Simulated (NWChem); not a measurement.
|  | SMILES | formula | geometry optimised at |
|---|---|---|---|
| A | F[SiH2]O[SiH2]Cl | Si2H4OClF | PBE-D3(BJ)/def2-SVP |
| B | C=C=CBr | C3H3Br | PBE-D3(BJ)/def2-SVP |
| C | N[SiH](N)[SiH3] | Si2N2H8 | PBE-D3(BJ)/def2-SVP |
| D | O=C([SiH2]F)O | CH3FO2Si | PBE0/def2-SVP |

**Question.** Rank by lowest singlet excitation energy, lowest first, as NWChem gives it at PBE/6-31G*, TDA. Flexible species stand in one conformer each, which need not be the lowest.

**Answer.** B (4.26 eV), D (5.14 eV), C (5.51 eV), A (7.06 eV)
